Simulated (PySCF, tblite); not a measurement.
**C3H2BrN3: geometry, infrared bands, NMR shifts and spin-spin couplings**

Wanted: the infrared bands, NMR shifts and spin-spin couplings of C3H2BrN3 (`Brc1ccnnn1`), by calculation.

The runs use tblite 0.8.0 and PySCF 2.14.0, with density-fitted response routines of our own; the level of theory stands in each step. All values are computed, except where a source is named. Atoms count from 0, in the outputs and in this text.

## 1. The molecule as given

9 atoms, charge 0, multiplicity 1; geometry from: force field or distance geometry start.

Bonds of the start (Å): Br0–C1 1.91, C1–C2 1.36, C2–C3 1.38, C3–N4 1.34, N4–N5 1.31, N5–N6 1.31, N6–C1 1.34, C2–H7 1.07, C3–H8 1.09.

## 2. Geometry optimisation with GFN2-xTB

The job: settings as JSON, then the geometry in Å.

```
{"job": {"kind": "relax", "xc": "GFN2-xTB", "basis": "xTB"}, "charge": 0, "multiplicity": 1}
Br     2.905800    -0.272100     0.046000
C      1.051400     0.185600     0.008700
C      0.137700    -0.824400    -0.003300
C     -1.163500    -0.374500    -0.034100
N     -1.493600     0.920500    -0.012600
N     -0.544100     1.819000     0.002000
N      0.726800     1.489100     0.020200
H      0.389500    -1.864800    -0.007000
H     -1.996500    -1.072400    -0.045100
```

The run is started by

```console
OMP_NUM_THREADS=1 python probes_run.py task.json out
```

This one command runs all jobs of the session in turn.

Standard output:

```text
step      E/eV     max force
  0    -550.04306    1.896
  1    -550.11396    0.692
  2    -550.12133    0.244
  3    -550.12540    0.215
  4    -550.13226    0.196
  5    -550.13396    0.122
  6    -550.13596    0.150
  7    -550.13706    0.130
  8    -550.13790    0.073
  9    -550.13842    0.049
 10    -550.13874    0.045
 11    -550.13885    0.037
 12    -550.13889    0.025
 13    -550.13892    0.018
 14    -550.13895    0.017
 15    -550.13897    0.014
 16    -550.13898    0.010
 17    -550.13899    0.006
```

Hardware: 1 thread of Arm Neoverse V2, shared host.

Relaxation path:

```
step  energy from step 0 (eV)  largest force (eV/Å)
   0                   0.0000                1.8956
   1                  -0.0709                0.6919
   2                  -0.0783                0.2442
   3                  -0.0823                0.2148
   4                  -0.0892                0.1958
   5                  -0.0909                0.1223
   6                  -0.0929                0.1503
   7                  -0.0940                0.1299
   8                  -0.0948                0.0732
   9                  -0.0954                0.0493
  10                  -0.0957                0.0453
  11                  -0.0958                0.0372
  12                  -0.0958                0.0245
  13                  -0.0959                0.0179
  14                  -0.0959                0.0166
  15                  -0.0959                0.0136
  16                  -0.0959                0.0098
  17                  -0.0959                0.0059
```

Distances of close pairs at the start and the end, largest changes first:

```
  bond  before (Å)  after (Å)  change (Å)
 C1–C2       1.362      1.391      +0.029
 N4–N5       1.307      1.283      -0.024
 N5–N6       1.313      1.290      -0.023
 C1–N6       1.343      1.321      -0.023
Br0–C1       1.910      1.893      -0.017
 C2–C3       1.377      1.387      +0.010
 C3–N4       1.337      1.328      -0.009
 C2–H7       1.070      1.078      +0.007
```

The final coordinates are the input of the step that follows.

## 3. Vibrational analysis with GFN2-xTB

The job: settings as JSON, then the geometry in Å.

```
{"job": {"kind": "ir", "xc": "GFN2-xTB", "basis": "xTB"}, "charge": 0, "multiplicity": 1}
Br     2.924048    -0.201090     0.044351
C      1.069972     0.181701     0.016154
C      0.120879    -0.835462    -0.006813
C     -1.188793    -0.377852    -0.025729
N     -1.465699     0.921011    -0.019735
N     -0.520552     1.788972     0.002302
N      0.725646     1.456648     0.020004
H      0.384863    -1.880377    -0.009777
H     -2.036803    -1.047557    -0.045937
```

Standard output:

```text
mode    cm-1     km/mol
  1     119.4      3.24
  2     234.4      4.45
  3     265.5      1.64
  4     297.4      0.77
  5     423.0      1.62
  6     641.7      1.37
  7     699.2     20.89
  8     755.2      8.82
  9     816.4      5.59
 10     922.5      0.03
 11    1038.0      5.32
 12    1071.8      7.24
 13    1088.0     18.74
 14    1110.9     86.48
 15    1146.9      4.25
 16    1314.6      8.50
 17    1339.4     28.62
 18    1470.1    274.16
 19    1485.7     26.18
 20    3073.3     10.30
 21    3102.5      6.40
```

The strongest bands and the atoms that carry them (share of the mass-weighted mode):

```
cm⁻¹  km/mol                               atoms
 699    20.9  C1 30 %, N4 22 %, C2 16 %, N5 10 %
 755     8.8  C1 21 %, N5 21 %, N6 19 %, N4 17 %
1088    18.7           H7 49 %, N6 19 %, N4 18 %
1111    86.5  C1 33 %, C3 19 %, N5 17 %, C2 12 %
1339    28.6  N6 17 %, C1 15 %, H8 15 %, N4 12 %
1470   274.2                    C3 41 %, C2 32 %
1486    26.2  C1 38 %, C2 20 %, N4 14 %, C3 13 %
3073    10.3                             H8 91 %
```

## 4. NMR shieldings: PBE0/pcSseg-1

The job, as its differences from that of step 3:

```diff
@@ -1,2 +1,2 @@
-{"job": {"kind": "ir", "xc": "GFN2-xTB", "basis": "xTB"}, "charge": 0, "multiplicity": 1}
+{"job": {"kind": "nmr", "xc": "PBE0", "basis": "pcSseg-1"}, "charge": 0, "multiplicity": 1}
 Br     2.924048    -0.201090     0.044351
```

With the program's defaults for keys left out, this is: GIAO PBE0/pcSseg-1 NMR shielding, non-relativistic, gas phase.

Standard output:

```text
coarse grid: 43176 points
cycle   1  E = -2852.8768915268  dE =  2.325e-01  |g| = 7.910e-01  |ddm| = 3.383e+00
cycle   2  E = -2852.8628056023  dE =  1.409e-02  |g| = 5.913e-01  |ddm| = 8.322e-01
cycle   3  E = -2852.9023309723  dE = -3.953e-02  |g| = 2.902e-01  |ddm| = 6.193e-01
cycle   4  E = -2852.9214208661  dE = -1.909e-02  |g| = 7.768e-02  |ddm| = 2.762e-01
cycle   5  E = -2852.9225181835  dE = -1.097e-03  |g| = 2.887e-02  |ddm| = 8.297e-02
cycle   6  E = -2852.9226887377  dE = -1.706e-04  |g| = 4.154e-03  |ddm| = 2.365e-02
cycle   7  E = -2852.9226912841  dE = -2.546e-06  |g| = 1.803e-03  |ddm| = 5.302e-03
final grid: 90424 points
cycle   8  E = -2852.9226905658  dE =  1.066e-06  |g| = 2.809e-03  |ddm| = 4.206e-03
cycle   9  E = -2852.9226873579  dE =  3.208e-06  |g| = 4.631e-03  |ddm| = 6.535e-03
cycle  10  E = -2852.9226923698  dE = -5.012e-06  |g| = 4.573e-04  |ddm| = 4.212e-03
cycle  11  E = -2852.9226924185  dE = -4.877e-08  |g| = 4.471e-05  |ddm| = 3.772e-04
cycle  12  E = -2852.9226924190  dE = -4.202e-10  |g| = 1.282e-05  |ddm| = 4.007e-05
converged SCF energy = -2852.9226924190

GIAO shielding tensors (ppm)
atom      isotropic    diamagn.    paramagn.     s11        s22        s33       span
  0 Br    1837.531    3120.524   -1282.993   1282.875   1408.561   2821.156   1538.281
  1 C        9.792     249.078    -239.286    -87.898     24.294     92.981    180.879
  2 C       57.234     255.599    -198.365    -55.756     66.399    161.058    216.814
  3 C       34.238     249.375    -215.138    -90.736     43.881    149.569    240.306
  4 N     -164.733     323.361    -488.094   -523.338   -227.960    257.100    780.438
  5 N     -275.806     310.606    -586.412   -766.635   -234.515    173.734    940.368
  6 N     -173.452     323.644    -497.096   -508.179   -223.425    211.248    719.428
  7 H       24.177      30.539      -6.362     20.257     21.758     30.516     10.259
  8 H       22.729      28.886      -6.158     19.709     19.812     28.665      8.956
```

Wall time 15 s (1 thread of Arm Neoverse V2, shared host); peak memory 0.68 GiB.

The references, computed at this level on geometries of the same kind, shield at (ppm): 1H TMS 31.72, 13C TMS 186.9, 15N NH3 267.7, 79Br HBr 2622. Their shielding less the atom's gives the shift. The references are single molecules in the gas phase, so shifts against H2O, NH3, PH3, H3PO4 or CFCl3 are not on the usual liquid scales and can be off by tens of ppm.

```
atoms                                         environment  σ (ppm)  δ (ppm)  δ scaled to CDCl3
   C1                     aromatic carbon bearing bromine      9.8    177.1              156.1
   C3                 aromatic CH next to a ring nitrogen     34.2    152.7              147.1
   C2                                         aromatic CH     57.2    129.7              124.7
   H8  hydrogen on an aromatic CH next to a ring nitrogen    22.73     8.99               8.58
   H7                          hydrogen on an aromatic CH    24.18     7.54               7.21
  Br0                                 bromine bonded to C     1838      785                  –
   N5                         pyridine-type ring nitrogen   -275.8    543.5                  –
   N6                         pyridine-type ring nitrogen   -173.5    441.2                  –
   N4                         pyridine-type ring nitrogen   -164.7    432.5                  –
```

The scaled column applies a straight-line fit of computed shieldings to shifts measured in CDCl3, with any fitted terms for Cl, Br or S neighbours (root-mean-square error 0.16 ppm for H, 1.9 ppm for C).

Charges from the same density, by scheme (e):

```
atoms  Mulliken    IAO  Hirshfeld  ESP fit
  Br0     -0.02   0.06       0.02    -0.09
   C1      0.17   0.07       0.07     0.73
   C2     -0.10  -0.17      -0.04    -0.79
   C3      0.21   0.00       0.04     1.00
   N4     -0.25  -0.16      -0.10    -0.61
   N5     -0.01   0.00      -0.03     0.15
   N6     -0.25  -0.16      -0.11    -0.50
```

Mayer bond orders: Br0–C1 1.08, C1–C2 1.26, C2–C3 1.38, C3–N4 1.40, N4–N5 1.38, N5–N6 1.36, N6–C1 1.41.

Ring of atoms C1, C2, C3, N4, N5, N6: NICS(0) -4.4, NICS(1) -11.0, NICS(1)zz -26.1 ppm (means of both faces).

Orbitals, density, ELF and potential are computed afterwards from the orbital file.

Frontier orbitals at PBE0/pcSseg-1, with the share of their density that lies nearest to each atom:

```
orbital  energy (eV)                    lies on
   HOMO        -7.56  N5 46 %; N4 23 %; N6 16 %
   LUMO        -2.31  N5 30 %; C2 24 %; N6 12 %
```

ELF in a plane through or near 9 of the atoms.

Ten even steps from '0' (0.00) to '9' (1.00):
```
0000000000000000000000000000
0000000000000000000000000000
0000000000000000000000000000
0000000000026740000000000000
0000001100089993000000000000
0000246520099994005650000000
0001478851079993059996000000
0001588873037555389999000000
0013634355376739239996000000
0014625648538657516510000000
0025852268374313785200000000
0024888743577202737863000000
0013677201622767839997100000
0000242015972836658885000000
0000000027996577821341000000
0000000026871389940000000000
0000000002410279940000000000
0000000000000025410000000000
0000000000000000000000000000
0000000000000000000000000000
```
The map spans 11.0 Å across and 9.0 Å up, centred on the molecule. Atoms in the plane (x, y in Å): Br0 (-2.9, 0.3), C1 (-1.1, -0.2), C2 (-0.1, 0.8), C3 (1.2, 0.4), N4 (1.4, -1.0), N5 (0.5, -1.8), N6 (-0.8, -1.4), H7 (-0.3, 1.9), H8 (2.1, 1.0).

On the surface of density 0.002 e/bohr³ the electrostatic potential runs from -1.71 V near N5 to 1.79 V near H7.

## 5. Spin-spin couplings: B3LYP/pcSseg-1+pcJ-1

The job, as its differences from that of step 4:

```diff
@@ -1,2 +1,2 @@
-{"job": {"kind": "nmr", "xc": "PBE0", "basis": "pcSseg-1"}, "charge": 0, "multiplicity": 1}
+{"job": {"kind": "j", "xc": "B3LYP", "basis": "pcJ-1"}, "charge": 0, "multiplicity": 1}
 Br     2.924048    -0.201090     0.044351
```

Method: B3LYP/pcJ-1 Br:pcSseg-1 indirect spin-spin coupling, non-relativistic, gas phase.

Standard output:

```text
coarse grid: 43176 points
cycle   1  E = -2853.5568490296  dE =  1.611e-01  |g| = 8.339e-01  |ddm| = 3.320e+00
cycle   2  E = -2853.5340781579  dE =  2.277e-02  |g| = 6.536e-01  |ddm| = 8.516e-01
cycle   3  E = -2853.5770357020  dE = -4.296e-02  |g| = 3.384e-01  |ddm| = 6.471e-01
cycle   4  E = -2853.6020486088  dE = -2.501e-02  |g| = 8.999e-02  |ddm| = 2.965e-01
cycle   5  E = -2853.6034392847  dE = -1.391e-03  |g| = 3.633e-02  |ddm| = 9.277e-02
cycle   6  E = -2853.6037075098  dE = -2.682e-04  |g| = 5.902e-03  |ddm| = 2.887e-02
cycle   7  E = -2853.6037126470  dE = -5.137e-06  |g| = 2.301e-03  |ddm| = 7.031e-03
final grid: 90424 points
cycle   8  E = -2853.6036839464  dE =  2.136e-06  |g| = 3.855e-03  |ddm| = 5.139e-03
cycle   9  E = -2853.6036767674  dE =  7.179e-06  |g| = 6.813e-03  |ddm| = 8.695e-03
cycle  10  E = -2853.6036872064  dE = -1.044e-05  |g| = 7.015e-04  |ddm| = 5.755e-03
cycle  11  E = -2853.6036873182  dE = -1.118e-07  |g| = 7.666e-05  |ddm| = 5.751e-04
cycle  12  E = -2853.6036873194  dE = -1.179e-09  |g| = 2.207e-05  |ddm| = 7.190e-05
cycle  13  E = -2853.6036873195  dE = -8.913e-11  |g| = 3.383e-06  |ddm| = 1.464e-05
converged SCF energy = -2853.6036873195

Indirect spin-spin couplings (Hz)
  i      j    bonds     total        FC       PSO       DSO        SD
  1 C    2 C    1     61.076    66.270    -6.917     0.389     1.335
  1 C    3 C    2     -3.826    -3.866     0.583     0.082    -0.625
  1 C    4 N    3    -15.679   -13.701    -0.549    -0.012    -1.417
  1 C    5 N    2      7.943     7.869    -0.433    -0.001     0.508
  1 C    6 N    1     17.159    11.116     6.810    -0.155    -0.611
  1 C    7 H    2     -0.821    -0.099    -0.824     0.041     0.061
  1 C    8 H    3      7.902     7.869     0.454    -0.348    -0.073
  2 C    3 C    1     52.830    59.014    -7.896     0.277     1.434
  2 C    4 N    2     -0.514     0.179    -1.023     0.008     0.322
  2 C    5 N    3    -12.583    -9.401    -1.254     0.006    -1.934
  2 C    6 N    2      1.323     2.144    -1.086    -0.001     0.266
  2 C    7 H    1    184.677   183.547    -0.444     1.068     0.506
  2 C    8 H    2      7.654     8.673    -0.773    -0.288     0.042
  3 C    4 N    1      9.673     3.680     6.611    -0.100    -0.517
  3 C    5 N    2      3.388     3.816    -0.781     0.025     0.328
  3 C    6 N    3    -10.433    -7.764    -1.121     0.003    -1.552
  3 C    7 H    2      2.159     3.413    -0.981    -0.256    -0.017
  3 C    8 H    1    197.711   197.054    -0.758     0.974     0.441
  4 N    5 N    1    -27.136   -20.335    -6.530     0.041    -0.312
  4 N    6 N    2      2.452     3.051    -0.314    -0.013    -0.272
  4 N    7 H    3     -0.099     0.029    -0.345     0.206     0.012
  4 N    8 H    2    -12.329   -13.719     1.280     0.101     0.008
  5 N    6 N    1    -30.085   -23.395    -6.380     0.046    -0.356
  5 N    7 H    4     -2.806    -2.590    -0.473     0.199     0.059
  5 N    8 H    3     -3.118    -3.162    -0.235     0.259     0.020
  6 N    7 H    3     -0.667    -0.441    -0.431     0.197     0.008
  6 N    8 H    4      0.726     0.822    -0.382     0.202     0.083
  7 H    8 H    3      6.557     6.529     0.429    -0.424     0.024
```

It took 49 s on 1 thread of Arm Neoverse V2, shared host; peak memory 0.92 GiB.

A choice of the couplings up to four bonds, sorted by the number of bonds; isotopes 13C, 1H, 15N:

```
 pair  bonds  J (Hz)  Fermi contact (Hz)  dihedral (°)
C3–H8      1   197.7               197.1             –
C2–H7      1   184.7               183.5             –
C1–C2      1    61.1                66.3             –
C2–C3      1    52.8                59.0             –
N5–N6      1   -30.1               -23.4             –
N4–N5      1   -27.1               -20.3             –
C1–N6      1    17.2                11.1             –
C3–N4      1     9.7                 3.7             –
N4–H8      2   -12.3               -13.7             –
C1–N5      2     7.9                 7.9             –
C2–H8      2     7.7                 8.7             –
C1–C3      2    -3.8                -3.9             –
C3–N5      2     3.4                 3.8             –
N4–N6      2     2.5                 3.1             –
C3–H7      2     2.2                 3.4             –
C2–N6      2     1.3                 2.1             –
C1–N4      3   -15.7               -13.7             –
C2–N5      3   -12.6                -9.4             –
C3–N6      3   -10.4                -7.8             –
C1–H8      3     7.9                 7.9           180
H7–H8      3     6.6                 6.5             0
N5–H8      3    -3.1                -3.2          -180
N5–H7      4    -2.8                -2.6             –
```

The response was solved for the nuclei of C, H, N alone, so couplings that need other nuclei can be missing.

Quadrupole couplings from the field gradients of the same density:

```
atom  isotope  eQq/h (MHz)     η
 Br0     79Br        600.6  0.14
  N5      14N       -6.727  0.09
  N4      14N       -6.146  0.18
  N6      14N       -6.029  0.10
```

Joined with the shifts from before (PBE0/pcSseg-1, scaled to CDCl3), the couplings predict the line list below for 600 MHz. H–H couplings in it are scaled by factors fitted to measured ones, so they differ from the table. Couplings to quadrupolar nuclei are left out.

1H NMR δ 8.58 (d, J = 6.0 Hz, 1H), 7.21 (d, J = 6.0 Hz, 1H).

## 6. Results

| quantity | value |
| --- | --- |
| strongest single infrared mode (GFN2-xTB) | 1470 cm⁻¹, 274 km/mol |
| zero-point energy (GFN2-xTB) | 32.0 kcal/mol |
| 13C shifts against TMS (PBE0/pcSseg-1) | 177.1, 152.7, 129.7 ppm |
| 1H shifts against TMS (PBE0/pcSseg-1) | 8.99, 7.54 ppm |
| 79Br shifts against HBr (PBE0/pcSseg-1) | 785 ppm |
| 15N shifts against NH3 (PBE0/pcSseg-1) | 543.5, 441.2, 432.5 ppm |
| surface potential, least and greatest | -1.71 V and 1.79 V |
| largest coupling of the table (B3LYP/pcSseg-1+pcJ-1) | 1J(C,H) C3–H8, 197.7 Hz |

In words: The optimisation took 17 steps and gained 0.096 eV; among the close pairs (by a distance rule), C1–C2 changed most, from 1.362 to 1.391 Å. No mode is imaginary among the 21: a minimum at this level. The strongest single mode, at 1470 cm⁻¹, moves mainly C3 and C2. GFN2-xTB is a fitted tight-binding method: band positions and strengths are rough. Its intensities can rank the bands wrongly. C1 stands next to heavy halogen, whose spin-orbit shielding this run leaves out, so the computed shift lies too far downfield, most of all for carbon beside Br or I. At PBE0/pcSseg-1: The largest span, 1538 ppm, is at Br0, where the paramagnetic term is -1283 ppm. NICS(1)zz of -26 ppm above the planar ring from C1 marks a diatropic (aromatic) ring current. At PBE0/pcSseg-1, counted by nearest atom on the grid, the HOMO lies on N5 46 %; N4 23 %, the LUMO on N5 30 %; C2 24 %. In the run at B3LYP/pcSseg-1+pcJ-1, the largest coupling of the table is C3–H8, 197.7 Hz, of which the Fermi-contact term gives 197.1 Hz. Spin-orbit coupling is left out, which matters for shieldings and couplings at and beside the heavy atoms.
